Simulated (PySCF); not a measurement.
# Si2H4ClOF (SMILES O[SiH](F)[SiH2]Cl) at MP2/6-31G(d) (spherical functions)

What is the vertical ionisation energy of Si2H4ClOF at MP2/6-31G* (spherical functions)? 

The calculation is run with PySCF 2.14.0.

9 further runs of the same task are left out: 8 that didn't finish, 1 set aside as unsound or not needed.

## (1) The system as given

The species is Si2H4ClOF (9 atoms), meant as a singlet with charge 0. As SMILES, `O[SiH](F)[SiH2]Cl`. The coordinates come from a PBE0-D4/def2-TZVP relaxation. This is one conformer, not always the lowest.

Bond lengths: O1–Si2 1.632 Å, Si2–F3 1.602 Å, Si2–Si4 2.343 Å, Si4–Cl5 2.063 Å, O1–H6 0.959 Å, Si2–H7 1.486 Å, Si4–H8 1.483 Å, Si4–H9 1.484 Å. Some angles: O1–Si2–F3 110.5°, O1–Si2–Si4 106.5°, F3–Si2–Si4 108.7°, Si2–Si4–Cl5 107.2°, O1–Si2–H7 111.1°, F3–Si2–H7 105.8°, Si4–Si2–H7 114.1°, Si2–O1–H6 119.4°, Si2–Si4–H8 112.2°, Si2–Si4–H9 111.5°.

## (2) A single-point energy at MP2/6-31G(d) (spherical functions)

input.py

```python
from pyscf import gto, scf, mp

mol = gto.M(
    atom='''
O     -0.694100     1.769600    -0.288200
Si     0.201800     0.490400    -0.763500
F     -0.293000    -0.043200    -2.190600
Si    -0.142800    -1.192500     0.829900
Cl     0.825700    -0.605300     2.554500
H     -0.514700     2.634000    -0.661900
H      1.626200     0.872600    -0.944900
H     -1.580700    -1.384400     1.140100
H      0.445500    -2.483500     0.393600
''',
    max_memory=40,
    charge=0,
    spin=0,
    basis='6-31g*',
    verbose=3,
)

hf = scf.RHF(mol)
hf.direct_scf_tol = 1e-10
hf.max_cycle = 60
hf.conv_tol = 1e-08
hf.kernel()

pt = mp.MP2(hf, frozen=17).run()
etot = pt.e_tot
print('Final energy', etot)
```

Run with:

```sh
$ OMP_NUM_THREADS=1 python input.py
```

Output:

```text
converged SCF energy = -1214.092078853

E(RMP2) = -1214.72103935342  E_corr = -0.62896050041515
E(SCS-RMP2) = -1214.70669227297  E_corr = -0.614613419968266
Final energy -1214.7210393534194
```

It took 20 s on 1 thread of Arm Neoverse V1, shared host; peak memory 0.19 GiB.

## (3) The doublet cation at the same level

run.py

```python
from pyscf import gto, scf, mp

mol = gto.Mole()
mol.atom = '''
O     -1.311659     3.344059    -0.544619
Si     0.381347     0.926722    -1.442806
F     -0.553690    -0.081636    -4.139634
Si    -0.269853    -2.253498     1.568284
Cl     1.560347    -1.143851     4.827305
H     -0.972642     4.977539    -1.250810
H      3.073073     1.648975    -1.785602
H     -2.987090    -2.616137     2.154477
H      0.841873    -4.693135     0.743796
'''
mol.charge = 1
mol.max_memory = 40
mol.unit = 'bohr'
mol.basis = '6-31g*'
mol.spin = 1
mol.verbose = 3
mol.build()

calc0 = scf.UHF(mol)
calc0.max_cycle = 60
calc0.direct_scf_tol = 1e-10
calc0.conv_tol = 1e-08
calc0.kernel()

pt = mp.MP2(calc0, frozen=17).run()
e_final = pt.e_tot
print('E = %.10f Eh' % e_final)
```

Run with:

```sh
$ OMP_NUM_THREADS=1 python run.py
```

Output:

```text
converged SCF energy = -1213.71475158542  <S^2> = 0.76760325  2S+1 = 2.0175265
E(UMP2) = -1214.34498325435  E_corr = -0.630231668935227
E(SCS-UMP2) = -1214.32898653796  E_corr = -0.614234952543088
E = -1214.3449832544 Eh
```

Wall time 31 s (1 thread of Arm Neoverse V1, shared host); peak memory 0.2 GiB.

## (4) What came out

Level: MP2/6-31G* (spherical functions), 17 core orbitals frozen.

| quantity | value |
| --- | --- |
| singlet Si2H4ClOF: total energy | -1214.72104 Eh |
| singlet Si2H4ClOF: dipole moment (Hartree–Fock density) | 1.78 D |
| singlet Si2H4ClOF: HOMO energy (Hartree–Fock orbitals) | -11.17 eV |
| singlet Si2H4ClOF: LUMO energy (Hartree–Fock orbitals) | 2.62 eV |
| singlet Si2H4ClOF: HOMO–LUMO gap (Hartree–Fock orbitals) | 13.80 eV |
| singlet Si2H4ClOF: correlation energy (17 core orbitals frozen) | -629.0 mEh |
| doublet cation: total energy | -1214.34498 Eh |
| doublet cation: HOMO energy (Hartree–Fock orbitals) (highest over α and β) | -17.71 eV |
| doublet cation: LUMO energy (Hartree–Fock orbitals) (lowest over α and β) | -9.31 eV |
| doublet cation: correlation energy (17 core orbitals frozen) | -630.2 mEh |
| doublet cation: ⟨S²⟩ of the reference determinant | 0.768 |
| vertical ionisation energy (to the doublet cation) | 10.233 eV |

What this shows: Removing an electron at fixed nuclei costs 10.23 eV (987 kJ/mol). Mulliken charges (singlet Si2H4ClOF) of the mean-field density run from -0.88 on O1 to +1.21 on Si2. Mulliken charges (doublet cation) of the mean-field density run from -0.85 on O1 to +1.29 on Si2.
